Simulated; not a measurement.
# Cu3Ni: what a guessed cell relaxes into, part 2 of 2

Where does this trial cell of Cu3Ni go when cell and atoms are let free?

DFT PBE, scalar-relativistic, plane waves, PAW. The steps go on from the part before.

## 3. Full relaxation

Contents of input.yaml:

```yaml
crystal:
  lattice:
    - [2.46711606, 0.0, 0.0]
    - [-1.23355803, 2.13658518, 0.0]
    - [0.0, 0.0, 9.17730215]
  atoms:
    - { symbol: Cu, position: [0.33333333, 0.66666667, 0.0] }
    - { symbol: Cu, position: [0.66666667, 0.33333333, 0.25] }
    - { symbol: Cu, position: [0.66666667, 0.33333333, 0.75] }
    - { symbol: Ni, position: [0.33333333, 0.66666667, 0.5] }
basis:
  ecutwfc: 420
kpoints:
  mp_grid: { grid: [24, 24, 6] }
hamiltonian:
  xc: pbe
scf:
  occupations: { method: gaussian, width: 0.1 }
output:
  forces: true
  stress: true
  eigenvalues: true
  write_density: true
  write_potential: true
  elf: true
  volumetric_format: npy
relax:
  adjacent_minimum: "off"
  f_tol: 0.01
  max_steps: 80
  cell: { stress_tol: 0.05 }
```

Run with:

```sh
$ dft run input.yaml --threads 1 --pin off --max-ram 2560MiB --backend cpu --events-out ev --progress --plain --runs-dir out
```

Standard output:

```text
Warning: RAYON_NUM_THREADS=1 ignored (pool sized by the plan → 1); use --threads N
Engine: dft, x86_64-unknown-linux-gnu
Pseudopotentials: kind: paw
Pseudopotential: Cu, paw, valence charge 19, recommended cutoff 420 eV (normal), Cu.paw
Pseudopotential: Ni, paw, valence charge 18, recommended cutoff 420 eV (normal), Ni.paw
Functional definition: PBE
  parameter kappa = 0.804
  parameter beta = 0.06672455060314922
  exchange = pbe_x(kappa = kappa, mu = beta*pi^2/3)
  correlation = pbe_c(beta = beta)
Crystal: 4 atoms, lattice volume = 48.375 Å³
Basis set: ecut = 420 eV, 913 PW (Γ), exchange–correlation on 36×36×128 points (8 copies of the dense FFT grid, shifted against one another)
Bands: 45, of which v1, the nominal top of the filled ones, is band 38 counted from 1 (37 counted from 0)
Symmetry: 12 space group operations
Space group: P-6m2 (ITA 187), of the structure as read, at distance tolerance 3.6e-5 Å
k-points: 244 of 3456 (time reversal used)
Non-local potential: Cu, projectors of the file, l = 0: 3, l = 1: 2, l = 2: 3, l = 3: 1
Non-local potential: Ni, projectors of the file, l = 0: 3, l = 1: 2, l = 2: 3, l = 3: 1
PAW form: soft (Blöchl's): semilocal exchange-correlation on the pseudo side does not see the compensation charge
PAW one-centre angular grid: Cu, 590 points (default); XC on 64 Gauss nodes
PAW one-centre angular grid: Ni, 590 points (default); XC on 64 Gauss nodes
Initial density: superposition of atomic densities (neutral atoms: chi_scale 0, normalization atom), corrected by the library's trained network
Initial wavefunctions: pseudopotential atomic-orbital guess
Functional: x = pbe(κ = 0.804, μ = 0.2195149727645171), c = pbe(β = 0.06672455060314922)
SCF iter   1: F=—  HF=-25714.910978 eV  |F-HF|=—  |Δ(HF+E_count)|=         —  Δρ=4.62e-3  dr2=4.90e-3  ethr=1.77e-3  ⟨swp⟩=5.6  Hψ=35014  notcnv=0  defer=186
preconditioner: auto → none  [metal: Δε(μ)=0.015 eV  Ē_g=9.535 eV  σ=0.100 eV  W_gap=0.09  n_scr=8 (ndim 8)  ℏωp=35.0 eV  f_vac=0.000  D(μ)=1.94/eV (n_scr^D=6)  sad-step TF]
SCF iter   2: F=—  HF=-25714.910660 eV  |F-HF|=—  |Δ(HF+E_count)|=   3.18e-4  Δρ=2.19e-3  dr2=3.45e-3  ethr=6.54e-6  ⟨swp⟩=2.0  Hψ=21580  notcnv=0  defer=188
SCF iter   3: F=—  HF=-25714.910444 eV  |F-HF|=—  |Δ(HF+E_count)|=   2.16e-4  Δρ=9.02e-4  dr2=3.32e-4  ethr=4.60e-6  ⟨swp⟩=1.0  Hψ=10545  notcnv=0  defer=188
SCF iter   4: F=—  HF=-25714.910471 eV  |F-HF|=—  |Δ(HF+E_count)|=   2.74e-5  Δρ=3.33e-4  dr2=8.59e-5  ethr=4.42e-7  ⟨swp⟩=2.0  Hψ=15140  notcnv=0  defer=188
SCF iter   5: F=—  HF=-25714.910476 eV  |F-HF|=—  |Δ(HF+E_count)|=   4.34e-6  Δρ=2.85e-4  dr2=2.60e-5  ethr=1.15e-7  ⟨swp⟩=2.0  Hψ=15676  notcnv=0  defer=188
SCF iter   6: F=—  HF=-25714.910473 eV  |F-HF|=—  |Δ(HF+E_count)|=   2.79e-6  Δρ=9.48e-5  dr2=2.63e-6  ethr=3.46e-8  ⟨swp⟩=2.2  Hψ=15110  notcnv=0  defer=188
SCF iter   7: F=-25714.910473 eV  HF=-25714.910473 eV  |F-HF|=5.39e-8  |Δ(HF+E_count)|=   5.46e-8  Δρ=1.66e-5  dr2=7.61e-8  ethr=1.33e-10  ⟨swp⟩=11.5  Hψ=83772  notcnv=0
SCF 1 converged in 7 iterations: F = -25714.910473 eV  dr2 = 7.61e-8
relax step   1: F+E_penalty+E_count = -25714.91047275 eV  Δ(F+E_penalty+E_count) = +0.000e0 eV  max|allowed force component| = 2.141e-1 eV/Å  Δτ_max = 0.0000 Å  P = -2.757 GPa  Ω = 48.375 Å³  (7 SCF iters, dr2 threshold 1.00e-7 eV, accepted)
Crystal: 4 atoms, lattice volume = 46.887 Å³
Basis set: ecut = 420 eV, 875 PW (Γ), exchange–correlation on 36×36×128 points (8 copies of the dense FFT grid, shifted against one another)
Initial density: handed on by an earlier stage of this run
Initial wavefunctions: those handed on with the density
iter 1 solved again at ethr=1.51e-3 eV; its pass at ethr=3.10e-3 eV (dr2=1.14e0 eV) is discarded
SCF iter   1: F=—  HF=-25715.165342 eV  |F-HF|=—  |Δ(HF+E_count)|=         —  Δρ=3.79e-2  dr2=1.14e0  ethr=1.51e-3  ⟨swp⟩=1.8  Hψ=51863  notcnv=0
preconditioner: auto → Kerker (q_TF=auto, 2.950 Å⁻¹)  [metal: Δε(μ)=0.015 eV  Ē_g=9.703 eV  σ=0.100 eV  W_gap=0.08  n_scr=14 (ndim 8)  ℏωp=35.6 eV  f_vac=0.000  D(μ)=2.09/eV (n_scr^D=6)]
SCF iter   2: F=—  HF=-25715.130117 eV  |F-HF|=—  |Δ(HF+E_count)|=   3.52e-2  Δρ=1.29e-2  dr2=2.70e-1  ethr=1.51e-3  ⟨swp⟩=2.0  Hψ=12673  notcnv=0
SCF iter   3: F=—  HF=-25715.117185 eV  |F-HF|=—  |Δ(HF+E_count)|=   1.29e-2  Δρ=7.73e-3  dr2=1.03e-1  ethr=3.60e-4  ⟨swp⟩=1.9  Hψ=13265  notcnv=0  defer=1
SCF iter   4: F=—  HF=-25715.112176 eV  |F-HF|=—  |Δ(HF+E_count)|=   5.01e-3  Δρ=1.72e-3  dr2=1.13e-2  ethr=1.37e-4  ⟨swp⟩=1.5  Hψ=11405  notcnv=0  defer=1
SCF iter   5: F=—  HF=-25715.111478 eV  |F-HF|=—  |Δ(HF+E_count)|=   6.98e-4  Δρ=9.49e-4  dr2=7.95e-4  ethr=1.51e-5  ⟨swp⟩=2.4  Hψ=17473  notcnv=0  defer=1
SCF iter   6: F=—  HF=-25715.111233 eV  |F-HF|=—  |Δ(HF+E_count)|=   2.45e-4  Δρ=3.84e-4  dr2=2.22e-4  ethr=1.06e-6  ⟨swp⟩=2.0  Hψ=15655  notcnv=0  defer=1
SCF iter   7: F=—  HF=-25715.111253 eV  |F-HF|=—  |Δ(HF+E_count)|=   1.97e-5  Δρ=7.05e-5  dr2=1.13e-5  ethr=2.96e-7  ⟨swp⟩=2.5  Hψ=16668  notcnv=0  defer=20
SCF iter   8: F=—  HF=-25715.111251 eV  |F-HF|=—  |Δ(HF+E_count)|=   1.60e-6  Δρ=4.76e-5  dr2=2.32e-6  ethr=1.51e-8  ⟨swp⟩=2.1  Hψ=14830  notcnv=0  defer=23
SCF iter   9: F=—  HF=-25715.111250 eV  |F-HF|=—  |Δ(HF+E_count)|=   5.76e-7  Δρ=3.64e-5  dr2=7.52e-7  ethr=3.09e-9  ⟨swp⟩=2.0  Hψ=17895  notcnv=0  defer=23
SCF iter  10: F=-25715.111250 eV  HF=-25715.111250 eV  |F-HF|=9.87e-8  |Δ(HF+E_count)|=   7.35e-8  Δρ=1.64e-5  dr2=6.38e-8  ethr=5.33e-10  ⟨swp⟩=13.2  Hψ=93323  notcnv=0
SCF 2 converged in 10 iterations: F = -25715.111250 eV  dr2 = 6.38e-8
relax step   2: F+E_penalty+E_count = -25715.11125022 eV  Δ(F+E_penalty+E_count) = -2.008e-1 eV  max|allowed force component| = 1.042e-1 eV/Å  Δτ_max = 0.0216 Å  P = -0.228 GPa  Ω = 46.887 Å³  energy of the carried Pulay correction = +1.006e-3 eV  (10 SCF iters, dr2 threshold 4.00e-7 eV, accepted)
Crystal: 4 atoms, lattice volume = 46.061 Å³
Basis set: ecut = 420 eV, 909 PW (Γ), exchange–correlation on 36×36×128 points (8 copies of the dense FFT grid, shifted against one another)
iter 1 solved again at ethr=1.24e-3 eV; its pass at ethr=3.10e-3 eV (dr2=9.26e-1 eV) is discarded
SCF iter   1: F=—  HF=-25715.231880 eV  |F-HF|=—  |Δ(HF+E_count)|=         —  Δρ=3.54e-2  dr2=9.30e-1  ethr=1.24e-3  ⟨swp⟩=2.0  Hψ=59324  notcnv=0
preconditioner: auto → Kerker (q_TF=auto, 2.959 Å⁻¹)  [metal: Δε(μ)=0.008 eV  Ē_g=9.837 eV  σ=0.100 eV  W_gap=0.04  n_scr=12 (ndim 8)  ℏωp=35.9 eV  f_vac=0.000  D(μ)=1.76/eV (n_scr^D=6)]
SCF iter   2: F=—  HF=-25715.201214 eV  |F-HF|=—  |Δ(HF+E_count)|=   3.07e-2  Δρ=1.17e-2  dr2=2.18e-1  ethr=1.24e-3  ⟨swp⟩=2.0  Hψ=18936  notcnv=0
SCF iter   3: F=—  HF=-25715.190102 eV  |F-HF|=—  |Δ(HF+E_count)|=   1.11e-2  Δρ=5.81e-3  dr2=6.75e-2  ethr=2.91e-4  ⟨swp⟩=1.6  Hψ=12944  notcnv=0
SCF iter   4: F=—  HF=-25715.186592 eV  |F-HF|=—  |Δ(HF+E_count)|=   3.51e-3  Δρ=1.76e-3  dr2=4.64e-3  ethr=9.00e-5  ⟨swp⟩=1.4  Hψ=11622  notcnv=0  defer=2
SCF iter   5: F=—  HF=-25715.186188 eV  |F-HF|=—  |Δ(HF+E_count)|=   4.04e-4  Δρ=4.61e-4  dr2=4.90e-4  ethr=6.19e-6  ⟨swp⟩=2.3  Hψ=17329  notcnv=0  defer=3
SCF iter   6: F=—  HF=-25715.186101 eV  |F-HF|=—  |Δ(HF+E_count)|=   8.62e-5  Δρ=3.54e-4  dr2=1.32e-4  ethr=6.54e-7  ⟨swp⟩=2.2  Hψ=15604  notcnv=0  defer=3
SCF iter   7: F=—  HF=-25715.186115 eV  |F-HF|=—  |Δ(HF+E_count)|=   1.35e-5  Δρ=2.24e-4  dr2=1.97e-5  ethr=1.75e-7  ⟨swp⟩=2.5  Hψ=16976  notcnv=0  defer=6
SCF iter   8: F=—  HF=-25715.186113 eV  |F-HF|=—  |Δ(HF+E_count)|=   1.99e-6  Δρ=6.61e-5  dr2=2.43e-6  ethr=2.63e-8  ⟨swp⟩=2.0  Hψ=15564  notcnv=0  defer=8
SCF iter   9: F=—  HF=-25715.186113 eV  |F-HF|=—  |Δ(HF+E_count)|=   2.21e-7  Δρ=6.15e-5  dr2=2.77e-6  ethr=5.33e-10  ⟨swp⟩=15.2  Hψ=115526  notcnv=0
SCF iter  10: F=-25715.186112 eV  HF=-25715.186112 eV  |F-HF|=3.37e-8  |Δ(HF+E_count)|=   1.97e-7  Δρ=6.45e-6  dr2=3.60e-8  ethr=5.33e-10  ⟨swp⟩=9.7  Hψ=92451  notcnv=0
SCF 3 converged in 10 iterations: F = -25715.186112 eV  dr2 = 3.60e-8
relax step   3: F+E_penalty+E_count = -25715.18611231 eV  Δ(F+E_penalty+E_count) = -7.486e-2 eV  max|allowed force component| = 7.124e-2 eV/Å  Δτ_max = 0.0169 Å  P = +1.698 GPa  Ω = 46.061 Å³  energy of the carried Pulay correction = +1.578e-3 eV  (10 SCF iters, dr2 threshold 4.00e-7 eV, accepted)
[... 13 lines left out ...]
relax step   4: F+E_penalty+E_count = -25715.18804306 eV  Δ(F+E_penalty+E_count) = -1.931e-3 eV  max|allowed force component| = 3.300e-2 eV/Å  Δτ_max = 0.0106 Å  P = -0.989 GPa  Ω = 46.841 Å³  energy of the carried Pulay correction = +1.037e-3 eV  (8 SCF iters, dr2 threshold 4.00e-7 eV, accepted)
[... 12 lines left out ...]
relax step   5: F+E_penalty+E_count = -25715.18928050 eV  Δ(F+E_penalty+E_count) = -1.237e-3 eV  max|allowed force component| = 1.407e-4 eV/Å  Δτ_max = 0.0036 Å  P = -0.009 GPa  Ω = 46.546 Å³  energy of the carried Pulay correction = +1.240e-3 eV  (8 SCF iters, dr2 threshold 4.00e-7 eV, accepted)
Basis set: ecut = 420 eV, 923 PW (Γ), exchange–correlation on 36×36×120 points (8 copies of the dense FFT grid, shifted against one another)
Initial wavefunctions: pseudopotential atomic-orbital guess (no wavefunctions were taken with the density)
iter 1 solved again at ethr=1.96e-8 eV; its pass at ethr=3.10e-3 eV (dr2=1.47e-5 eV) is discarded
SCF iter   1: F=—  HF=-25715.186745 eV  |F-HF|=—  |Δ(HF+E_count)|=         —  Δρ=9.18e-4  dr2=1.35e-5  ethr=1.96e-8  ⟨swp⟩=3.2  Hψ=67091  notcnv=0
preconditioner: auto → Kerker (q_TF=auto, 2.954 Å⁻¹)  [metal: Δε(μ)=0.003 eV  Ē_g=9.790 eV  σ=0.100 eV  W_gap=0.01  n_scr=12 (ndim 8)  ℏωp=35.7 eV  f_vac=0.000  D(μ)=2.06/eV (n_scr^D=6)]
SCF iter   2: F=—  HF=-25715.187414 eV  |F-HF|=—  |Δ(HF+E_count)|=   6.69e-4  Δρ=4.92e-4  dr2=9.09e-6  ethr=1.80e-8  ⟨swp⟩=2.1  Hψ=15677  notcnv=0
SCF iter   3: F=—  HF=-25715.187645 eV  |F-HF|=—  |Δ(HF+E_count)|=   2.31e-4  Δρ=8.18e-5  dr2=1.08e-6  ethr=1.21e-8  ⟨swp⟩=2.0  Hψ=14439  notcnv=0
SCF iter   4: F=—  HF=-25715.187656 eV  |F-HF|=—  |Δ(HF+E_count)|=   1.11e-5  Δρ=1.72e-5  dr2=1.70e-7  ethr=1.44e-9  ⟨swp⟩=2.0  Hψ=19086  notcnv=0
SCF iter   5: F=—  HF=-25715.187656 eV  |F-HF|=—  |Δ(HF+E_count)|=   6.60e-8  Δρ=7.99e-6  dr2=4.73e-8  ethr=2.26e-10  ⟨swp⟩=2.3  Hψ=16135  notcnv=0
SCF iter   6: F=—  HF=-25715.187657 eV  |F-HF|=—  |Δ(HF+E_count)|=   1.64e-8  Δρ=4.97e-6  dr2=1.35e-8  ethr=6.31e-11  ⟨swp⟩=1.1  Hψ=11146  notcnv=0
SCF iter   7: F=—  HF=-25715.187657 eV  |F-HF|=—  |Δ(HF+E_count)|=  8.48e-10  Δρ=9.22e-7  dr2=1.20e-9  ethr=1.79e-11  ⟨swp⟩=1.0  Hψ=10980  notcnv=0
SCF iter   8: F=—  HF=-25715.187657 eV  |F-HF|=—  |Δ(HF+E_count)|=  6.55e-11  Δρ=9.33e-7  dr2=8.51e-10  ethr=1.60e-12  ⟨swp⟩=1.0  Hψ=10989  notcnv=0
SCF iter   9: F=—  HF=-25715.187657 eV  |F-HF|=—  |Δ(HF+E_count)|=  1.09e-11  Δρ=4.61e-7  dr2=7.37e-11  ethr=1.13e-12  ⟨swp⟩=1.0  Hψ=10980  notcnv=0
SCF iter  10: F=-25715.187657 eV  HF=-25715.187657 eV  |F-HF|=1.09e-11  |Δ(HF+E_count)|=  7.28e-12  Δρ=1.13e-7  dr2=5.04e-12  ethr=1.00e-12  ⟨swp⟩=5.2  Hψ=48912  notcnv=0
SCF 6 converged in 10 iterations: F = -25715.187657 eV  dr2 = 5.04e-12
relax step   6: F+E_penalty+E_count = -25715.18765651 eV  Δ(F+E_penalty+E_count) = +1.624e-3 eV  max|allowed force component| = 4.178e-4 eV/Å  Δτ_max = 0.0000 Å  P = -0.004 GPa  Ω = 46.546 Å³  stress off target by 2.80e-2 GPa  SCF on the basis re-selected at this cell (its energy is not comparable with the rows above)  (10 SCF iters)
basis re-selected at this cell: Δ(F+E_penalty+E_count) = +1.624e-3 eV, ΔP = +0.005 GPa vs the last step (what re-selecting the basis moved, of the pressure what is left beyond the Pulay correction that the steps carried, after the strain that the cell walked since its last selection, with what the two solves' SCF thresholds leave and, on support functions, any second-order correction that the steps lacked; it is no measure of the basis error at this ecutwfc). The dense FFT grid was sized anew with the basis: this SCF ran on 18×18×60 points, the steps before it on 18×18×64, so part of this shift can come from that change (see relax.cell in the input reference). This SCF's stress stands 2.80e-2 GPa from its target on what of the cell is left free (relax.cell.stress_tol is 5.00e-2 GPa) and its largest allowed force component is 4.18e-4 eV/Å (relax.f_tol is 1.00e-2 eV/Å): within both
SCF converged after 10 iterations
Free energy (F): -25715.187657 eV
Harris-Foulkes:  -25715.187657 eV  (|F-HF|=1.09e-11)
Internal energy: -25715.177353 eV  (E = F + TS)
E sigma→0 (E₀):  -25715.182505 eV
Entropy (-TS):   -0.010304 eV (-2.576 meV/atom)
Fermi energy:    16.893074 eV
--- Per-component energies (eV) ---
  E_band       = -1367.669780
  E_kinetic    = 1182.389513
  E_local      = -15631.478939  (includes V_loc(G=0)·N_el)
  E_nonlocal   = 1806.560295
  E_hartree    = 6806.901443
  E_xc         = -353.257268
  E_vxc        = -455.776036  (∫ρ·V_xc dr)
  E_paw        = -6619.635562  (= ΣΔE_a)
  E_vpaw       = -1883.168798  (= ΣTr[D̂ρ^β])
  E_aug_tail   = 0.001134  (compensation charges beyond the density's cutoff)
  E_ewald      = -12906.657969
  E_smearing   = -0.010304  (= −TS)
  E_closure    = 0.000000  (closes the sum)
  Σ components = -25715.187657   (vs F -25715.187657, Δ=0.00e0)
--- Forces (eV/Å), atoms counted from 1 ---
  atom   1  Cu     0.00000000    -0.00000000     0.00000000
  atom   2  Cu    -0.00000000     0.00000000     0.00041781
  atom   3  Cu    -0.00000000     0.00000000    -0.00041781
  atom   4  Ni    -0.00000000    -0.00000000     0.00000000
  max |Σ_I F_I| component: 2.20e-17 eV/Å
--- Stress (GPa, compression-positive) ---
       -0.019855      -0.000000       0.000000
        0.000000      -0.019855       0.000000
        0.000000       0.000000       0.027977
  P = ⅓ Tr σ = -0.0039 GPa (-0.039 kbar)
--- Band table (eV; the first three rows and the last of 244) ---
  k-point 0: bands = ["-95.6734", "-95.6040", "-95.6037", "-85.8887", "-53.0430", "-53.0048", "-53.0048", "-52.9679", "-52.9518", "-52.9292", "-52.9292", "-52.9289", "-52.9289", "-46.2632", "-46.2632", "-46.1869", "7.6470", "9.6514", "9.9221", "11.9987", "13.6948", "13.7279", "13.9495", "13.9495", "14.0122", "14.0122", "14.1263", "14.1263", "14.6531", "14.6531", "14.7701", "14.8369", "14.8369", "15.1452", "15.1452", "15.5604", "15.5604", "15.9943", "16.5223", "16.5223", "21.0259", "29.4062", "29.6147", "38.7036", "39.3676"]
  k-point 1: bands = ["-95.6733", "-95.6040", "-95.6037", "-85.8887", "-53.0430", "-53.0048", "-53.0048", "-52.9680", "-52.9517", "-52.9292", "-52.9292", "-52.9289", "-52.9289", "-46.2632", "-46.2632", "-46.1868", "7.7071", "9.1780", "10.4312", "11.9647", "13.7190", "13.7532", "13.9460", "13.9460", "14.0175", "14.0175", "14.1231", "14.1231", "14.6506", "14.6506", "14.7560", "14.8545", "14.8545", "15.1264", "15.1264", "15.5652", "15.5652", "15.7344", "16.5227", "16.5227", "21.4628", "27.5767", "31.5343", "38.7048", "39.1278"]
  k-point 2: bands = ["-95.6734", "-95.6040", "-95.6038", "-85.8887", "-53.0430", "-53.0048", "-53.0048", "-52.9681", "-52.9516", "-52.9292", "-52.9292", "-52.9289", "-52.9289", "-46.2632", "-46.2632", "-46.1869", "7.8800", "8.6782", "11.0051", "11.8499", "13.7353", "13.8968", "13.9403", "13.9403", "14.0265", "14.0265", "14.1169", "14.1169", "14.6460", "14.6460", "14.6752", "14.8980", "14.8980", "15.0807", "15.0807", "15.2464", "15.5742", "15.5742", "16.5234", "16.5234", "22.5467", "25.7706", "33.6185", "37.8614", "38.7648"]
  k-point 243: bands = ["-95.6614", "-95.5923", "-95.5923", "-85.8686", "-53.0719", "-53.0697", "-53.0256", "-52.9935", "-52.9932", "-52.9920", "-52.9821", "-52.9556", "-52.9524", "-46.3610", "-46.3606", "-46.1670", "12.9453", "12.9999", "13.1068", "13.1128", "13.1577", "13.2317", "13.3476", "13.4656", "13.7448", "13.7634", "14.2281", "14.3148", "14.3798", "14.7581", "15.1863", "15.4062", "15.6651", "15.6974", "15.7877", "16.4026", "20.7257", "20.8223", "20.8874", "21.1834", "21.3103", "21.5479", "25.1623", "25.5009", "25.5768"]
--- Relaxed structure (5 steps of the walk, 5 accepted, 1 SCFs on fresh bases) ---
  F+E_penalty+E_count = -25715.18765651 eV   max|allowed force component| = 4.178e-4 eV/Å   (the final SCF, on the basis selected at the relaxed cell)
  cell:  # Å, volume = 46.5463 Å³
    - [2.5323342209655686, -3.4774203441658304e-34, 0.0]
    - [-1.2661671104827843, 2.1930657662288584, 0.0]
    - [0.0, 0.0, 8.381325137765097]
  atoms:
    - { symbol: Cu, position: [0.33333333333333337, 0.6666666666666666, 0.0] }
    - { symbol: Cu, position: [0.6666666666666666, 0.3333333333333333, 0.2534273373379508] }
    - { symbol: Cu, position: [0.6666666666666666, 0.3333333333333333, 0.746572662662049] }
    - { symbol: Ni, position: [0.33333333333333337, 0.6666666666666666, 0.5] }
```

It took 13 min on 1 thread of Intel Xeon at 2.50GHz (Skylake/Cascade Lake), shared host; peak memory 0.68 GiB.

Relaxation path:

```csv
step,energy from step 1 (eV/cell),largest force component (eV/Å),pressure (GPa),volume (Å³)
1,0.0000,0.2141,-2.76,48.38
2,-0.2008,0.1042,-0.23,46.89
3,-0.2756,0.0712,1.70,46.06
4,-0.2776,0.0330,-0.99,46.84
5,-0.2788,0.0001,-0.01,46.55
6,-0.2772,0.0004,0.00,46.55
```

Step 1 is the start. Step 6 repeats the geometry before it on a plane-wave basis chosen anew for that cell, so its energy need not be comparable with the rows above.

|  | before | after | change |
| --- | --- | --- | --- |
| a (Å) | 2.467 | 2.532 | +2.6 % |
| b (Å) | 2.467 | 2.532 | +2.6 % |
| c (Å) | 9.177 | 8.381 | -8.7 % |
| volume (Å³/atom) | 12.09 | 11.64 | -3.8 % |
| shortest distance (Å) | 2.467 | 2.531 | +2.6 % |
| space group (0.01 Å) | P-6m2 | P-6m2 | same |

The run keeps the 12 symmetry operations of the start, so it could not have lowered the symmetry.

Density in a lattice plane of the grid's cell (edges 2.53 and 8.38 Å, at 0.667 of the third edge), which holds Cu and Ni.

Ten even steps from ' ' (0.21 e/Å³) to '@' (56.33 e/Å³):
```
    ..::        
                
                
                
                
                
                
                
    ..::        
  ..**%%::      
    ..::        
                
                
                
                
                
                
                
    ..::        
  ..##@@::      
```
Columns run along the first of these edges and rows up along the second, over one cell in 8 and 20 even steps from the bottom left corner. Atoms in the plane (fractional): Cu at (0.33, 0.00), Ni at (0.33, 0.50).

ELF in the same plane.

Values, 12 rows by 6 columns:
```
0.18 0.18 0.21 0.18 0.18 0.25
0.18 0.26 0.28 0.25 0.18 0.16
0.18 0.20 0.27 0.20 0.18 0.20
0.17 0.26 0.29 0.26 0.18 0.16
0.19 0.21 0.24 0.21 0.19 0.26
0.19 0.42 0.69 0.43 0.20 0.24
0.19 0.21 0.24 0.21 0.19 0.26
0.17 0.26 0.29 0.26 0.18 0.16
0.18 0.20 0.27 0.20 0.18 0.20
0.18 0.26 0.28 0.25 0.18 0.16
0.18 0.18 0.21 0.18 0.18 0.25
0.18 0.47 0.90 0.49 0.18 0.21
```
Columns run along the first of these edges and rows up along the second, over one cell in 6 and 12 even steps from the bottom left corner. Atoms in the plane (fractional): Cu at (0.33, 0.00), Ni at (0.33, 0.50).

Both are smooth fields of the valence electrons: close to the nuclei they are not physical.

## 4. Outcome

This closing draws on all 2 parts. Changes of volume or cell count from the first structure of part 1.

```
                              quantity                                                                       value
symmetry at the end (tolerance 0.05 Å)                                                 space group P-6m2 (No. 187)
                     conventional cell  a = 2.532 Å, b = 2.532 Å, c = 8.381 Å, α = 90.00°, β = 90.00°, γ = 120.00°
                                volume                                                               11.64 Å³/atom
              energy over the elements                                                               +0.02 eV/atom
                       gap on the mesh                                                                none (metal)
```

In words: The space group P-6m2 (No. 187) is kept, and the volume per atom shrinks by 3.8 % from the first guess. The formation energy of this structure is too near zero to say whether it is bound against the elements. No finished test with a distortion of lower symmetry is shown, so the end may be a saddle point. A spin-polarised run here lost its starting moments, which speaks against magnetism, though one start doesn't rule it out. Other magnetic orders were not searched.
